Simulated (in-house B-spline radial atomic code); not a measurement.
# Mt³⁺: highest level by several methods

Aim: compare total energy, highest level and cost of several methods for Mt³⁺.

Method: scalar-relativistic (X2C), several functionals, spin-polarised; spherical all-electron atom at the radial basis limit. Code: in-house B-spline radial atomic code version 1.

## 1. The system

- element: meitnerium (Z = 109)
- charge: +3
- electrons: 106
- configuration: [Rn] 5f14 6d5 7s1
- nucleus: Fermi, rms radius 6.020 fm

Outer shells as boxes (Hund's rule):

[Rn] 5f14 6d5 7s1
```
[Rn] core
5f [↑↓][↑↓][↑↓][↑↓][↑↓][↑↓][↑↓]
6d [↑ ][↑ ][↑ ][↑ ][↑ ]
7s [↑ ]
```

Where spins are not typed, each open shell is filled with up spins first.

## 2. exchange-only LDA

The run's settings:

```ini
Z = 109
electrons = 106.0
configuration = [Rn] 5f14 6d5 7s1
hamiltonian = x2c
method = lda,
spin_polarised = True
nucleus = fermi
rms_radius = 6.019619753085271
mass_number = 277
atomic_mass = 277.153525
speed_of_light = 137.035999084
```

From the run's result record (rounded, not every field):

```text
status: converged
scf [iteration, energy, orbital gradient]:
  - [1, -43639.3973701, 2.88]
  - [2, -43646.0710173, 0.34]
  - [3, -43646.8354917, 0.124]
  - [4, -43646.9074146, 0.0482]
  - [5, -43646.9135313, 0.0115]
  - [6, -43646.9146814, 0.00209]
  - [7, -43646.9147295, 0.00016]
  - [8, -43646.9147302, 7.37e-05]
  - [9, -43646.9147303, 2.34e-06]
  - [10, -43646.9147303, 1.73e-07]
energy [hartree]: {"total": -43646.9147303, "kinetic": 60496.481641, "nuclear": -119196.033451, "coulomb": 15694.0876083, "xc": -641.450528556}
orbitals [hartree, bohr; first row names the columns]:
  - ["name", "occ", "eps", "<r>", "<r^2>", "<1/r>", "r_max"]
  - ["1s up", 1.0, -6513.9201, 0.0092985, 0.00013067, 215.01, 0.0045261]
  - ["1s down", 1.0, -6513.9187, 0.0092985, 0.00013067, 215.01, 0.0045261]
  - ["2s up", 1.0, -1307.8939, 0.042147, 0.002186, 53.408, 0.035944]
  - ["2s down", 1.0, -1307.887, 0.042147, 0.002186, 53.408, 0.035944]
  - ["2p up", 3.0, -1018.688, 0.04189, 0.0021797, 31.554, 0.031849]
  - ["2p down", 3.0, -1018.6819, 0.04189, 0.0021797, 31.554, 0.031849]
  - ["3s up", 1.0, -348.51557, 0.11207, 0.014563, 18.013, 0.10454]
  - ["3s down", 1.0, -348.51236, 0.11207, 0.014563, 18.013, 0.10454]
  - ["3p up", 3.0, -270.78333, 0.11986, 0.016818, 12.357, 0.11094]
  - ["3p down", 3.0, -270.78013, 0.11986, 0.016818, 12.357, 0.11094]
  - ["3d up", 5.0, -214.33556, 0.11185, 0.014621, 10.71, 0.092327]
  - ["3d down", 5.0, -214.33073, 0.11185, 0.014621, 10.71, 0.092328]
  - ["4s up", 1.0, -98.569036, 0.24089, 0.065761, 7.4413, 0.23193]
  - ["4s down", 1.0, -98.563236, 0.24089, 0.065761, 7.4412, 0.23193]
  - ["4p up", 3.0, -73.224901, 0.26613, 0.08064, 5.5374, 0.25506]
  - ["4p down", 3.0, -73.219172, 0.26613, 0.080637, 5.5374, 0.25507]
  - ["4d up", 5.0, -52.079822, 0.2772, 0.088386, 4.8163, 0.25971]
  - ["4d down", 5.0, -52.073293, 0.27719, 0.08838, 4.8164, 0.25971]
  - ["5s up", 1.0, -25.540514, 0.47915, 0.25711, 3.3479, 0.46384]
  - ["5s down", 1.0, -25.528181, 0.47915, 0.25711, 3.3479, 0.46384]
  - ["5p up", 3.0, -17.092026, 0.54717, 0.33641, 2.5909, 0.52377]
  - ["5p down", 3.0, -17.079963, 0.54712, 0.33632, 2.5909, 0.52379]
  - ["4f up", 7.0, -32.960661, 0.26439, 0.080694, 4.4343, 0.21905]
  - ["4f down", 7.0, -32.954573, 0.26438, 0.080685, 4.4344, 0.21905]
  - ["5d up", 5.0, -9.5809827, 0.62642, 0.44508, 2.1529, 0.58221]
  - ["5d down", 5.0, -9.5667553, 0.62587, 0.44412, 2.1542, 0.58222]
  - ["6s up", 1.0, -5.2519725, 1.0038, 1.1231, 1.4191, 0.93581]
  - ["6s down", 1.0, -5.1877689, 0.99609, 1.1052, 1.4327, 0.93262]
  - ["6p up", 3.0, -3.0788179, 1.2441, 1.7324, 1.0608, 1.1276]
  - ["6p down", 3.0, -2.9636689, 1.2259, 1.6813, 1.0797, 1.1178]
  - ["5f up", 7.0, -2.9721943, 0.77918, 0.71185, 1.6747, 0.65653]
  - ["5f down", 7.0, -2.9408625, 0.77222, 0.69688, 1.6859, 0.65568]
  - ["6d up", 5.0, -1.3299621, 1.7587, 3.5091, 0.72374, 1.5015]
  - ["7s up", 1.0, -1.2963671, 2.3049, 5.8932, 0.56373, 2.1136]
sum_r [bohr^k]: {"-1": 1182.538, "1": 52.83825, "2": 55.67089}
radius_at_0.001 [bohr]: 3.725
radius_enclosing [bohr]: {"0.5": 0.3036, "0.9": 1.159, "0.99": 2.444}
slater [hartree]: {"F0(6d up,6d up)": 0.51273, "F2(6d up,6d up)": 0.27661, "F4(6d up,6d up)": 0.18633, "F0(6d up,7s up)": 0.43253, "G2(6d up,7s up)": 0.15537, "F0(7s up,7s up)": 0.3902}
```

Wall time 0.21 s (1 thread, shared host).

radius_at_0.001 is where the density falls to 0.001 electrons per bohr³.

Radial density 4πr²n(r) and radial functions P(r) = rR(r):

| r (bohr) | 4πr²n | 6d up | 7s up |
| --- | --- | --- | --- |
| 0.00142 | 126.7 | 0.0001 | 0.0881 |
| 0.00224 | 163.4 | 0.0002 | 0.0963 |
| 0.00353 | 189.5 | 0.0007 | 0.0955 |
| 0.00556 | 188.7 | 0.0022 | 0.0776 |
| 0.00877 | 159.6 | 0.0067 | 0.0333 |
| 0.0138 | 144.3 | 0.0191 | -0.0367 |
| 0.0218 | 192.7 | 0.0505 | -0.1029 |
| 0.0343 | 225.4 | 0.1135 | -0.0898 |
| 0.0541 | 177.3 | 0.1938 | 0.0506 |
| 0.0853 | 219.6 | 0.1818 | 0.1490 |
| 0.134 | 168.7 | -0.0595 | -0.0587 |
| 0.212 | 171.7 | -0.2818 | -0.1760 |
| 0.334 | 93.15 | 0.0705 | 0.2229 |
| 0.526 | 69.57 | 0.4127 | 0.0411 |
| 0.830 | 37.55 | -0.1803 | -0.4236 |
| 1.31 | 14.68 | -0.8243 | 0.2114 |
| 2.06 | 3.996 | -0.6940 | 0.7978 |
| 3.25 | 0.4742 | -0.2329 | 0.4412 |
| 5.12 | 0.006466 | -0.0238 | 0.0604 |
| 8.07 | 2.507e-06 | -0.0004 | 0.0013 |

Clear maxima of the radial density (full grid of the record): 0.0044, 0.034, 0.085, 0.21 bohr.

X-ray form factor of the spherical density:

| sinθ/λ (1/Å) | f (electrons) |
| --- | --- |
| 0 | 106.000 |
| 0.1 | 102.184 |
| 0.2 | 93.329 |
| 0.3 | 83.516 |
| 0.4 | 74.623 |
| 0.6 | 60.515 |
| 0.8 | 50.466 |
| 1 | 43.214 |
| 1.4 | 33.505 |
| 1.8 | 26.696 |
| 2.5 | 18.272 |
| 4 | 11.574 |
| 6 | 6.981 |

## 3. Hartree-Fock

The settings differ from step 2 so:

```diff
@@ -4,3 +4,3 @@
 hamiltonian = x2c
-method = lda,
+method = hf
 spin_polarised = True
```

Results of the run:

```text
status: converged
scf [iteration, energy, orbital gradient]:
  - [1, -43661.6430989, 2.87]
  - [2, -43668.8545806, 0.267]
  - [3, -43669.1734069, 0.103]
  - [4, -43669.2180784, 0.041]
  - [5, -43669.2260419, 0.00896]
  - [6, -43669.2265914, 0.000935]
  - [7, -43669.2266052, 0.000154]
  - [8, -43669.2266061, 5.4e-05]
  - [9, -43669.2266061, 6.59e-06]
  - [10, -43669.2266061, 8.6e-07]
energy [hartree]: {"total": -43669.2266061, "kinetic": 60522.0410423, "nuclear": -119229.948667, "coulomb": 15702.8818544, "exact_exchange": -664.200836261}
orbitals [hartree, bohr; first row names the columns]:
  - ["name", "occ", "eps", "<r>"]
  - ["1s up", 1.0, -6564.6398, 0.0092826]
  - ["1s down", 1.0, -6564.6371, 0.0092826]
  - ["2s up", 1.0, -1326.0237, 0.042087]
  - ["2s down", 1.0, -1326.008, 0.042087]
  - ["2p up", 3.0, -1032.3619, 0.041882]
  - ["2p down", 3.0, -1032.3468, 0.041882]
  - ["3s up", 1.0, -357.31555, 0.11188]
  - ["3s down", 1.0, -357.31038, 0.11188]
  - ["3p up", 3.0, -277.78267, 0.11975]
  - ["3p down", 3.0, -277.77921, 0.11975]
  - ["3d up", 5.0, -219.90144, 0.11192]
  - ["3d down", 5.0, -219.89103, 0.11192]
  - ["4s up", 1.0, -103.18625, 0.24064]
  - ["4s down", 1.0, -103.1701, 0.24065]
  - ["4p up", 3.0, -77.027891, 0.26523]
  - ["4p down", 3.0, -77.015678, 0.26523]
  - ["4d up", 5.0, -54.962337, 0.27623]
  - ["4d down", 5.0, -54.942835, 0.27627]
  - ["5s up", 1.0, -27.539211, 0.48251]
  - ["5s down", 1.0, -27.499876, 0.48272]
  - ["5p up", 3.0, -18.830512, 0.54878]
  - ["5p down", 3.0, -18.796649, 0.54908]
  - ["4f up", 7.0, -34.947519, 0.26362]
  - ["4f down", 7.0, -34.939879, 0.26359]
  - ["5d up", 5.0, -10.824587, 0.62723]
  - ["5d down", 5.0, -10.787568, 0.6277]
  - ["6s up", 1.0, -6.0040955, 1.02]
  - ["6s down", 1.0, -5.8408684, 1.0045]
  - ["6p up", 3.0, -3.6513551, 1.259]
  - ["6p down", 3.0, -3.3333411, 1.2219]
  - ["5f up", 7.0, -3.5483189, 0.77784]
  - ["5f down", 7.0, -3.5078795, 0.76623]
  - ["6d up", 5.0, -1.5964353, 1.7278]
  - ["7s up", 1.0, -1.456226, 2.3059]
sum_r [bohr^k]: {"-1": 1182.88, "1": 52.69502, "2": 55.11994}
```

It took 0.28 s on 1 thread, shared host.

## 4. PBE0

The settings differ from step 3 so:

```diff
@@ -4,3 +4,3 @@
 hamiltonian = x2c
-method = hf
+method = pbe0
 spin_polarised = True
```

Results of the run:

```text
status: converged
scf [iteration, energy, orbital gradient]:
  - [1, -43674.7899111, 2.84]
  - [2, -43681.6343782, 0.309]
  - [3, -43682.2292199, 0.115]
  - [4, -43682.2919888, 0.0451]
  - [5, -43682.2984298, 0.011]
  - [6, -43682.2993654, 0.00159]
  - [7, -43682.2993851, 9.2e-05]
  - [8, -43682.2993853, 3.9e-05]
  - [9, -43682.2993853, 1.24e-06]
  - [10, -43682.2993853, 2.38e-08]
energy [hartree]: {"total": -43682.2993853, "kinetic": 60570.4923801, "nuclear": -119277.893753, "coulomb": 15702.3297199, "exact_exchange": -166.023877268, "xc": -511.203854707}
orbitals [hartree, bohr; first row names the columns]:
  - ["name", "occ", "eps", "<r>"]
  - ["1s up", 1.0, -6531.3461, 0.0092866]
  - ["1s down", 1.0, -6531.3443, 0.0092866]
  - ["2s up", 1.0, -1313.4288, 0.042105]
  - ["2s down", 1.0, -1313.4196, 0.042105]
  - ["2p up", 3.0, -1022.3218, 0.041881]
  - ["2p down", 3.0, -1022.3133, 0.041881]
  - ["3s up", 1.0, -351.04236, 0.11195]
  - ["3s down", 1.0, -351.03883, 0.11195]
  - ["3p up", 3.0, -272.64636, 0.1198]
  - ["3p down", 3.0, -272.64319, 0.1198]
  - ["3d up", 5.0, -215.79333, 0.11186]
  - ["3d down", 5.0, -215.7869, 0.11186]
  - ["4s up", 1.0, -99.889416, 0.24068]
  - ["4s down", 1.0, -99.880901, 0.24069]
  - ["4p up", 3.0, -74.275178, 0.26575]
  - ["4p down", 3.0, -74.268028, 0.26575]
  - ["4d up", 5.0, -52.869427, 0.27683]
  - ["4d down", 5.0, -52.859934, 0.27683]
  - ["5s up", 1.0, -26.105604, 0.48018]
  - ["5s down", 1.0, -26.08523, 0.48026]
  - ["5p up", 3.0, -17.596124, 0.54764]
  - ["5p down", 3.0, -17.578245, 0.54774]
  - ["4f up", 7.0, -33.512551, 0.26412]
  - ["4f down", 7.0, -33.506018, 0.26411]
  - ["5d up", 5.0, -9.9570406, 0.62642]
  - ["5d down", 5.0, -9.9385214, 0.62627]
  - ["6s up", 1.0, -5.4850401, 1.0076]
  - ["6s down", 1.0, -5.402513, 0.99847]
  - ["6p up", 3.0, -3.2646902, 1.2467]
  - ["6p down", 3.0, -3.1086939, 1.2268]
  - ["5f up", 7.0, -3.1709844, 0.77781]
  - ["5f down", 7.0, -3.1407586, 0.77034]
  - ["6d up", 5.0, -1.4306476, 1.7363]
  - ["7s up", 1.0, -1.3580453, 2.2897]
sum_r [bohr^k]: {"-1": 1183.5, "1": 52.70156, "2": 55.12833}
```

It took 0.32 s on 1 thread, shared host.

## 5. TPSSh

The settings differ from step 4 so:

```diff
@@ -4,3 +4,3 @@
 hamiltonian = x2c
-method = pbe0
+method = tpssh
 spin_polarised = True
```

Results of the run:

```text
status: converged
scf [iteration, energy, orbital gradient]:
  - [1, -43680.6401721, 0.186]
  - [2, -43680.650016, 0.00218]
  - [3, -43680.6500395, 0.000789]
  - [4, -43680.650041, 0.000348]
  - [5, -43680.6500412, 4.84e-05]
  - [6, -43680.6500412, 1.69e-05]
  - [7, -43680.6500412, 7.25e-06]
  - [8, -43680.6500412, 4.4e-06]
  - [9, -43680.6500412, 1.08e-06]
energy [hartree]: {"total": -43680.6500412, "kinetic": 60566.2185521, "nuclear": -119271.729568, "coulomb": 15700.3944322, "exact_exchange": -66.4048586837, "xc": -609.128598853}
orbitals [hartree, bohr; first row names the columns]:
  - ["name", "occ", "eps", "<r>"]
  - ["1s up", 1.0, -6526.8216, 0.0092869]
  - ["1s down", 1.0, -6526.8202, 0.0092869]
  - ["2s up", 1.0, -1311.2463, 0.042102]
  - ["2s down", 1.0, -1311.239, 0.042102]
  - ["2p up", 3.0, -1020.5018, 0.041876]
  - ["2p down", 3.0, -1020.495, 0.041876]
  - ["3s up", 1.0, -349.92378, 0.11195]
  - ["3s down", 1.0, -349.92122, 0.11195]
  - ["3p up", 3.0, -271.69625, 0.1198]
  - ["3p down", 3.0, -271.6937, 0.1198]
  - ["3d up", 5.0, -214.95871, 0.11186]
  - ["3d down", 5.0, -214.95314, 0.11186]
  - ["4s up", 1.0, -99.313665, 0.24068]
  - ["4s down", 1.0, -99.307132, 0.24068]
  - ["4p up", 3.0, -73.788718, 0.26576]
  - ["4p down", 3.0, -73.783413, 0.26576]
  - ["4d up", 5.0, -52.461866, 0.27691]
  - ["4d down", 5.0, -52.45474, 0.27691]
  - ["5s up", 1.0, -25.815466, 0.48019]
  - ["5s down", 1.0, -25.798165, 0.48028]
  - ["5p up", 3.0, -17.366123, 0.54766]
  - ["5p down", 3.0, -17.351986, 0.54781]
  - ["4f up", 7.0, -33.212794, 0.26424]
  - ["4f down", 7.0, -33.20664, 0.26423]
  - ["5d up", 5.0, -9.7890429, 0.62635]
  - ["5d down", 5.0, -9.7757022, 0.62616]
  - ["6s up", 1.0, -5.3735774, 1.0071]
  - ["6s down", 1.0, -5.3097146, 0.99802]
  - ["6p up", 3.0, -3.1861356, 1.2463]
  - ["6p down", 3.0, -3.0561716, 1.228]
  - ["5f up", 7.0, -3.0854524, 0.778]
  - ["5f down", 7.0, -3.0569694, 0.77114]
  - ["6d up", 5.0, -1.39188, 1.7386]
  - ["7s up", 1.0, -1.3302985, 2.2861]
sum_r [bohr^k]: {"-1": 1183.426, "1": 52.72, "2": 55.18153}
```

It took 0.43 s on 1 thread, shared host.

Meta-GGA runs start from a PBE run whose iterations are not counted.

## 6. BHandHLYP

The settings differ from step 5 so:

```diff
@@ -4,3 +4,3 @@
 hamiltonian = x2c
-method = tpssh
+method = bhandhlyp
 spin_polarised = True
```

Results of the run:

```text
status: converged
scf [iteration, energy, orbital gradient]:
  - [1, -43673.0749459, 2.84]
  - [2, -43680.0313206, 0.295]
  - [3, -43680.5140709, 0.111]
  - [4, -43680.5700452, 0.0433]
  - [5, -43680.5767187, 0.0104]
  - [6, -43680.5774878, 0.00126]
  - [7, -43680.5774987, 8.97e-05]
  - [8, -43680.5774989, 4.25e-05]
  - [9, -43680.5774989, 1.33e-06]
  - [10, -43680.5774989, 1e-07]
energy [hartree]: {"total": -43680.5774989, "kinetic": 60557.0102051, "nuclear": -119264.674511, "coulomb": 15702.599021, "exact_exchange": -332.066027778, "xc": -343.44618675}
orbitals [hartree, bohr; first row names the columns]:
  - ["name", "occ", "eps", "<r>"]
  - ["1s up", 1.0, -6542.7214, 0.0092852]
  - ["1s down", 1.0, -6542.719, 0.0092852]
  - ["2s up", 1.0, -1317.6954, 0.042098]
  - ["2s down", 1.0, -1317.6839, 0.042098]
  - ["2p up", 3.0, -1025.737, 0.041881]
  - ["2p down", 3.0, -1025.726, 0.04188]
  - ["3s up", 1.0, -353.15131, 0.11193]
  - ["3s down", 1.0, -353.14673, 0.11193]
  - ["3p up", 3.0, -274.37866, 0.11978]
  - ["3p down", 3.0, -274.37481, 0.11978]
  - ["3d up", 5.0, -217.18219, 0.11188]
  - ["3d down", 5.0, -217.17398, 0.11188]
  - ["4s up", 1.0, -100.99216, 0.24067]
  - ["4s down", 1.0, -100.98054, 0.24068]
  - ["4p up", 3.0, -75.197785, 0.26559]
  - ["4p down", 3.0, -75.188431, 0.26559]
  - ["4d up", 5.0, -53.574292, 0.27664]
  - ["4d down", 5.0, -53.561153, 0.27666]
  - ["5s up", 1.0, -26.594403, 0.48088]
  - ["5s down", 1.0, -26.566314, 0.48101]
  - ["5p up", 3.0, -18.013777, 0.54797]
  - ["5p down", 3.0, -17.989017, 0.54815]
  - ["4f up", 7.0, -33.998283, 0.26396]
  - ["4f down", 7.0, -33.990875, 0.26394]
  - ["5d up", 5.0, -10.25128, 0.62667]
  - ["5d down", 5.0, -10.225201, 0.62678]
  - ["6s up", 1.0, -5.6649715, 1.011]
  - ["6s down", 1.0, -5.5594176, 1.0015]
  - ["6p up", 3.0, -3.3946318, 1.2492]
  - ["6p down", 3.0, -3.2004642, 1.2289]
  - ["5f up", 7.0, -3.3017584, 0.7774]
  - ["5f down", 7.0, -3.2685211, 0.76967]
  - ["6d up", 5.0, -1.480589, 1.7321]
  - ["7s up", 1.0, -1.386055, 2.2962]
sum_r [bohr^k]: {"-1": 1183.322, "1": 52.70232, "2": 55.13446}
```

Run time: 0.32 s. Hardware: 1 thread, shared host.

## 7. Results

| method | rung | total energy (hartree) | −ε highest (eV) |
| --- | --- | --- | --- |
| exchange-only LDA | LDA | -43646.9147 | 35.276 (7s up) |
| PBE0 | global hybrid | -43682.2994 | 36.954 (7s up) |
| TPSSh | global hybrid | -43680.6500 | 36.199 (7s up) |
| BHandHLYP | global hybrid | -43680.5775 | 37.716 (7s up) |
| Hartree-Fock | Hartree-Fock | -43669.2266 | 39.626 (7s up) |

For minus the highest level the methods span 4.350 eV, from exchange-only LDA (35.276 eV) to Hartree-Fock (39.626 eV), which is 12 % of the mean. No tabulated value is at hand. Relativistic terms that a run leaves out are large in so heavy an atom.

What each method cost (CPU seconds, one thread, shared host; runs marked * also made radial tables):

| method | CPU time |
| --- | --- |
| exchange-only LDA* | 0.21 s |
| Hartree-Fock | 0.28 s |
| PBE0 | 0.32 s |
| BHandHLYP | 0.32 s |
| TPSSh | 0.43 s |
